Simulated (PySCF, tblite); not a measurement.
# C7H9BOSe: geometry, infrared bands and NMR shifts

Wanted: the infrared bands and NMR shifts of C7H9BOSe (`Bc1cc(OC)c(C=C)[se]1`), by calculation.

Programs: tblite 0.8.0 and PySCF 2.14.0, with density-fitted response routines of our own. Each step states its level of theory. These are calculated values for one molecule in the gas phase, unless marked as measured. Atoms are numbered from 0 throughout.

## 1. Starting geometry

19 atoms, charge 0, multiplicity 1; geometry from: force field or distance geometry start.

Bonds of the start (Å): B0–C1 1.59, C1–C2 1.35, C2–C3 1.34, C3–O4 1.43, O4–C5 1.40, C3–C6 1.37, C6–C7 1.48, C7–C8 1.33, C6–Se9 1.96, Se9–C1 1.87, B0–H10 1.18, B0–H11 1.19, C2–H12 1.12, C5–H13 1.12, C5–H14 1.12, C5–H15 1.12, C7–H16 1.07, C8–H17 1.09, C8–H18 1.06.

## 2. Relaxing the molecule with GFN2-xTB

The job: settings as JSON, then the geometry in Å.

```
{"job": {"kind": "relax", "xc": "GFN2-xTB", "basis": "xTB"}, "charge": 0, "multiplicity": 1}
B      3.339800    -1.239600    -0.415300
C      1.785900    -0.966500    -0.183400
C      1.180600     0.239200    -0.134100
C     -0.140300     0.345800     0.066000
O     -0.814600     1.600400     0.124500
C     -0.159900     2.825100    -0.061600
C     -0.885500    -0.790100     0.256500
C     -2.338100    -0.867600     0.510500
C     -2.878100    -2.073200     0.662200
Se     0.444300    -2.227100     0.121900
H      3.846300    -0.568200    -1.247100
H      3.950100    -1.910000     0.357100
H      1.806500     1.161800    -0.283800
H     -0.747700     3.687800     0.339200
H     -0.039200     3.032700    -1.153200
H      0.860000     2.833100     0.396700
H     -2.967300     0.001900     0.565300
H     -3.950800    -2.110900     0.839700
H     -2.301700    -2.965300     0.619700
```

Launch:

```bash
OMP_NUM_THREADS=1 python probes_run.py task.json out
```

One launch serves the whole session: the jobs run in the order shown.

Standard output:

```text
step      E/eV     max force
  0    -760.78888    4.472
  1    -761.13994    1.460
  2    -761.23508    0.893
  3    -761.35579    0.831
  4    -761.39982    0.776
  5    -761.43439    0.335
  6    -761.45283    0.289
  7    -761.46808    0.331
  8    -761.48076    0.306
  9    -761.49214    0.283
 10    -761.50224    0.260
 11    -761.51302    0.253
 12    -761.52468    0.249
 13    -761.53554    0.256
 14    -761.54401    0.255
 15    -761.55164    0.279
 16    -761.55988    0.299
 17    -761.57029    0.285
 18    -761.58366    0.267
 19    -761.59858    0.242
 20    -761.61273    0.219
 21    -761.62449    0.242
 22    -761.63359    0.187
 23    -761.63951    0.159
 24    -761.64287    0.115
 25    -761.64514    0.151
 26    -761.64735    0.173
 27    -761.65054    0.126
 28    -761.65540    0.127
 29    -761.65832    0.156
 30    -761.66118    0.162
 31    -761.66426    0.161
 32    -761.66719    0.129
 33    -761.66944    0.125
 34    -761.67139    0.130
 35    -761.67343    0.111
 36    -761.67552    0.115
 37    -761.67707    0.073
 38    -761.67797    0.076
 39    -761.67864    0.073
 40    -761.67951    0.124
 41    -761.68073    0.124
 42    -761.68258    0.095
 43    -761.68341    0.089
 44    -761.68425    0.073
 45    -761.68499    0.082
 46    -761.68554    0.052
 47    -761.68582    0.041
 48    -761.68602    0.037
 49    -761.68630    0.054
 50    -761.68665    0.068
 51    -761.68699    0.058
 52    -761.68730    0.040
 53    -761.68766    0.050
 54    -761.68819    0.076
 55    -761.68885    0.083
 56    -761.68941    0.058
 57    -761.68973    0.038
 58    -761.68992    0.030
 59    -761.69009    0.044
 60    -761.69025    0.041
 61    -761.69034    0.023
 62    -761.69040    0.015
 63    -761.69045    0.024
 64    -761.69050    0.026
 65    -761.69057    0.022
 66    -761.69063    0.016
 67    -761.69067    0.013
 68    -761.69070    0.013
 69    -761.69073    0.013
 70    -761.69075    0.013
 71    -761.69078    0.011
 72    -761.69080    0.008
```

Relaxation path: (not every step is listed)

| step | energy from step 0 (eV) | largest force (eV/Å) |
| --- | --- | --- |
| 0 | 0.0000 | 4.4718 |
| 1 | -0.3511 | 1.4598 |
| 2 | -0.4462 | 0.8929 |
| 3 | -0.5669 | 0.8308 |
| 4 | -0.6109 | 0.7760 |
| 5 | -0.6455 | 0.3348 |
| 6 | -0.6639 | 0.2891 |
| 7 | -0.6792 | 0.3312 |
| 8 | -0.6919 | 0.3060 |
| 13 | -0.7467 | 0.2564 |
| 18 | -0.7948 | 0.2674 |
| 23 | -0.8506 | 0.1589 |
| 28 | -0.8665 | 0.1268 |
| 33 | -0.8806 | 0.1247 |
| 38 | -0.8891 | 0.0764 |
| 43 | -0.8945 | 0.0895 |
| 48 | -0.8971 | 0.0367 |
| 53 | -0.8988 | 0.0502 |
| 58 | -0.9010 | 0.0301 |
| 63 | -0.9016 | 0.0238 |
| 67 | -0.9018 | 0.0128 |
| 68 | -0.9018 | 0.0127 |
| 69 | -0.9019 | 0.0130 |
| 70 | -0.9019 | 0.0135 |
| 71 | -0.9019 | 0.0108 |
| 72 | -0.9019 | 0.0083 |

Close pairs (by a distance rule), those that changed most:

| bond | before (Å) | after (Å) | change (Å) |
| --- | --- | --- | --- |
| C6–Se9 | 1.963 | 1.866 | -0.096 |
| B0–C1 | 1.595 | 1.520 | -0.075 |
| C2–C3 | 1.340 | 1.405 | +0.065 |
| C3–O4 | 1.426 | 1.362 | -0.063 |
| C2–H12 | 1.125 | 1.077 | -0.048 |
| C6–C7 | 1.477 | 1.436 | -0.041 |
| C1–C2 | 1.350 | 1.382 | +0.032 |
| C5–H13 | 1.118 | 1.089 | -0.029 |

The next job starts from the end point, and lists it.

## 3. Infrared spectrum with GFN2-xTB

The job: settings as JSON, then the geometry in Å.

```
{"job": {"kind": "ir", "xc": "GFN2-xTB", "basis": "xTB"}, "charge": 0, "multiplicity": 1}
B      3.231685    -1.274716    -0.397581
C      1.775626    -0.897302    -0.181167
C      1.228628     0.371659    -0.182962
C     -0.152383     0.466464     0.055957
O     -0.888481     1.611668     0.100407
C     -0.212004     2.828911    -0.101693
C     -0.793804    -0.751135     0.264281
C     -2.196731    -0.900466     0.532152
C     -2.810827    -2.064795     0.726412
Se     0.420102    -2.164542     0.155130
H      4.016162    -0.428938    -0.595179
H      3.558816    -2.397550    -0.361494
H      1.853905     1.230261    -0.360776
H     -0.970897     3.605311    -0.017804
H      0.242774     2.874147    -1.096461
H      0.558665     2.991618     0.658853
H     -2.744729     0.031948     0.569920
H     -3.865448    -2.128740     0.926679
H     -2.260862    -2.994554     0.686132
```

Standard output:

```text
mode    cm-1     km/mol
  1      72.4      0.05
  2      77.5      3.10
  3     133.1      0.16
  4     145.3      0.04
  5     163.5      2.83
  6     182.7      0.85
  7     235.5      0.60
  8     250.8      2.26
  9     284.8      0.32
 10     299.2      0.02
 11     335.6      2.44
 12     367.2      2.01
 13     423.7      7.00
 14     485.2      2.64
 15     533.7      1.03
 16     575.0     19.67
 17     575.7      4.86
 18     662.9      4.99
 19     666.3      0.38
 20     806.1    116.24
 21     814.3     35.07
 22     837.8     14.97
 23     864.8     14.34
 24     897.5     18.96
 25     994.2     18.89
 26    1001.4      0.99
 27    1063.2     17.70
 28    1103.2    131.95
 29    1123.5      2.43
 30    1155.8     18.27
 31    1181.4     46.53
 32    1194.0     47.11
 33    1208.3     93.61
 34    1267.1     14.64
 35    1373.1    242.45
 36    1387.6     36.68
 37    1408.1     40.36
 38    1412.3     80.00
 39    1470.8      6.37
 40    1481.9     20.00
 41    1509.0    136.91
 42    1642.7     12.27
 43    2625.2    186.59
 44    2661.5    118.36
 45    2931.9     38.67
 46    2945.8     33.64
 47    3027.1     17.94
 48    3057.3      2.56
 49    3068.1     39.89
 50    3113.3     20.03
 51    3135.8     27.10
```

The strongest bands and the atoms that carry them (share of the mass-weighted mode):

| cm⁻¹ | km/mol | atoms |
| --- | --- | --- |
| 806 | 116.2 | H12 37 %, H11 20 %, H10 17 %, B0 14 % |
| 1103 | 131.9 | O4 42 %, C5 24 %, C6 12 % |
| 1208 | 93.6 | H11 29 %, H10 26 %, B0 26 % |
| 1373 | 242.4 | C3 26 %, C1 22 % |
| 1412 | 80.0 | C6 22 %, C2 15 %, C3 15 %, C1 12 % |
| 1509 | 136.9 | C2 26 %, C3 25 %, C1 20 %, C6 19 % |
| 2625 | 186.6 | H10 54 %, H11 42 % |
| 2662 | 118.4 | H11 50 %, H10 38 %, B0 11 % |

## 4. Nuclear shieldings: PBE0/pcSseg-1

Same as in step 3 but for these lines:

```diff
@@ -1,2 +1,2 @@
-{"job": {"kind": "ir", "xc": "GFN2-xTB", "basis": "xTB"}, "charge": 0, "multiplicity": 1}
+{"job": {"kind": "nmr", "xc": "PBE0", "basis": "pcSseg-1"}, "charge": 0, "multiplicity": 1}
 B      3.231685    -1.274716    -0.397581
```

With the program's defaults for keys left out, this is: GIAO PBE0/pcSseg-1 NMR shielding, non-relativistic, gas phase.

Standard output:

```text
coarse grid: 76200 points
cycle   1  E = -2772.6185072712  dE =  6.011e-01  |g| = 8.778e-01  |ddm| = 4.454e+00
cycle   2  E = -2772.5569035869  dE =  6.160e-02  |g| = 9.167e-01  |ddm| = 1.361e+00
cycle   3  E = -2772.6824144097  dE = -1.255e-01  |g| = 2.670e-01  |ddm| = 1.042e+00
cycle   4  E = -2772.6955468568  dE = -1.313e-02  |g| = 1.121e-01  |ddm| = 3.332e-01
cycle   5  E = -2772.6987462202  dE = -3.199e-03  |g| = 3.300e-02  |ddm| = 1.409e-01
cycle   6  E = -2772.6990228840  dE = -2.767e-04  |g| = 8.961e-03  |ddm| = 3.883e-02
cycle   7  E = -2772.6990399231  dE = -1.704e-05  |g| = 2.516e-03  |ddm| = 1.153e-02
cycle   8  E = -2772.6990412190  dE = -1.296e-06  |g| = 1.062e-03  |ddm| = 3.063e-03
final grid: 162296 points
cycle   9  E = -2772.6990478115  dE =  8.621e-07  |g| = 2.106e-03  |ddm| = 4.109e-03
cycle  10  E = -2772.6990439410  dE =  3.870e-06  |g| = 4.287e-03  |ddm| = 7.073e-03
cycle  11  E = -2772.6990490198  dE = -5.079e-06  |g| = 2.318e-04  |ddm| = 4.776e-03
cycle  12  E = -2772.6990490325  dE = -1.267e-08  |g| = 4.654e-05  |ddm| = 2.640e-04
cycle  13  E = -2772.6990490331  dE = -5.984e-10  |g| = 1.286e-05  |ddm| = 5.955e-05
converged SCF energy = -2772.6990490331

GIAO shielding tensors (ppm)
atom      isotropic    diamagn.    paramagn.     s11        s22        s33       span
  0 B       40.956     191.539    -150.583     -5.674      1.665    126.878    132.552
  1 C       24.857     255.326    -230.469    -54.513    -19.724    148.808    203.321
  2 C       46.618     257.692    -211.074    -23.271     23.934    139.190    162.461
  3 C       24.239     254.493    -230.254    -23.679     13.383     83.012    106.690
  4 O      241.200     398.718    -157.518    131.419    286.841    305.338    173.919
  5 C      128.214     244.951    -116.736    101.581    103.408    179.654     78.073
  6 C       24.012     262.105    -238.092    -34.197     -3.247    109.481    143.678
  7 C       50.299     248.094    -197.795    -64.631     49.402    166.125    230.756
  8 C       64.827     255.240    -190.413    -39.489     75.783    158.187    197.675
  9 Se    1148.827    2997.702   -1848.874    772.161   1265.132   1409.189    637.028
 10 H       24.868      29.357      -4.489     20.576     26.087     27.941      7.366
 11 H       25.332      29.610      -4.278     20.293     25.797     29.906      9.613
 12 H       24.327      34.230      -9.904     20.619     24.418     27.943      7.324
 13 H       27.364      27.943      -0.580     22.714     25.834     33.543     10.829
 14 H       27.705      29.705      -2.000     24.252     25.181     33.682      9.430
 15 H       27.716      29.564      -1.848     24.264     25.218     33.667      9.403
 16 H       24.209      31.526      -7.317     20.622     23.202     28.802      8.180
 17 H       26.145      27.607      -1.462     24.213     24.302     29.921      5.708
 18 H       25.514      32.506      -6.992     22.060     23.190     31.291      9.231
```

Wall time 67 s (1 thread of Arm Neoverse V2, shared host); peak memory 1 GiB.

The references, computed at this level on geometries of the same kind, shield at (ppm): ¹H TMS 31.72, ¹³C TMS 186.9, ¹⁷O H2O 336.1, ¹¹B BF3·OEt2 100.1, ⁷⁷Se Me2Se 1758. Their shielding less the atom's gives the shift. The references are single molecules in the gas phase, so shifts against H2O, NH3, PH3, H3PO4 or CFCl3 are not on the usual liquid scales and can be off by tens of ppm. Atoms listed in one row are averaged.

| atoms | environment | σ (ppm) | δ (ppm) |
| --- | --- | --- | --- |
| C6 | substituted aromatic carbon | 24.0 | 162.9 |
| C3 | aromatic carbon bearing oxygen | 24.2 | 162.7 |
| C1 | substituted aromatic carbon | 24.9 | 162.1 |
| C2 | aromatic CH | 46.6 | 140.3 |
| C7 | alkene CH | 50.3 | 136.6 |
| C8 | terminal =CH2 carbon | 64.8 | 122.1 |
| C5 | methyl carbon bonded to O | 128.2 | 58.7 |
| H16 | hydrogen on an alkene CH | 24.21 | 7.51 |
| H12 | hydrogen on an aromatic CH | 24.33 | 7.39 |
| H10, H11 | hydrogen on a boron bonded to C | 25.10 | 6.62 |
| H18 | hydrogen on a terminal =CH2 carbon | 25.51 | 6.20 |
| H17 | hydrogen on a terminal =CH2 carbon | 26.15 | 5.57 |
| H13, H14, H15 | hydrogen on a methyl carbon bonded to O | 27.60 | 4.12 |
| B0 | boron bonded to C, 2 H | 41.0 | 59.1 |
| O4 | ether oxygen | 241.2 | 94.9 |
| Se9 | selenium bonded to 2 C, in a 5-membered ring | 1149 | 609 |

The run also stored atomic charges by several schemes (e):

| atoms | Mulliken | IAO | Hirshfeld | ESP fit |
| --- | --- | --- | --- | --- |
| B0 | 0.25 | -0.05 | 0.08 | 0.18 |
| C1 | -0.42 | -0.27 | -0.12 | -0.13 |
| C2 | -0.04 | -0.17 | -0.07 | -0.30 |
| C3 | 0.33 | 0.17 | 0.05 | 0.43 |
| O4 | -0.50 | -0.33 | -0.10 | -0.25 |
| C5 | -0.04 | -0.21 | -0.03 | -0.23 |
| C6 | -0.41 | -0.18 | -0.05 | -0.34 |
| C7 | -0.08 | -0.14 | -0.06 | 0.13 |
| C8 | -0.11 | -0.30 | -0.10 | -0.51 |
| Se9 | 0.26 | 0.39 | 0.17 | 0.09 |

Mayer bond orders: B0–C1 1.08, C1–C2 1.43, C2–C3 1.30, C3–O4 1.03, O4–C5 0.90, C3–C6 1.34, C6–C7 1.13, C7–C8 1.88, C6–Se9 1.18, Se9–C1 1.15.

Ring of atoms C1, C2, C3, C6, Se9: NICS(0) -10.5, NICS(1) -9.5, NICS(1)zz -18.8 ppm (means of both faces).

## 5. Summary of results

| quantity | value |
| --- | --- |
| strongest single infrared mode (GFN2-xTB) | 1373 cm⁻¹, 242 km/mol |
| zero-point energy (GFN2-xTB) | 86.1 kcal/mol |
| ¹³C shifts against TMS (PBE0/pcSseg-1) | 162.9, 162.7, 162.1, 140.3, 136.6, 122.1, 58.7 ppm |
| ¹H shifts against TMS (PBE0/pcSseg-1, means over atoms taken as alike) | 7.51, 7.39, 6.62, 6.20, 5.57, 4.12 ppm |
| ¹¹B shifts against BF3·OEt2 (PBE0/pcSseg-1) | 59.1 ppm |
| ¹⁷O shifts against H2O (PBE0/pcSseg-1) | 94.9 ppm |
| ⁷⁷Se shifts against Me2Se (PBE0/pcSseg-1) | 609 ppm |

**Reading.** The optimisation took 72 steps and gained 0.902 eV; among the close pairs (by a distance rule), C6–Se9 changed most, from 1.963 to 1.866 Å. All 51 modes are real, so the xTB geometry is a minimum. The strongest single mode, at 1373 cm⁻¹, is spread over many atoms; the largest shares are those of C3, C1. GFN2-xTB is a fitted tight-binding method: band positions and strengths are rough. Its intensities can rank the bands wrongly. At PBE0/pcSseg-1: The widest tensor belongs to Se9: span 637 ppm, with a paramagnetic part of -1849 ppm. NICS(1)zz of -19 ppm above the planar ring from C1 marks a diatropic (aromatic) ring current. Spin-orbit coupling is left out, which matters for shieldings and couplings at and beside the heavy atoms.
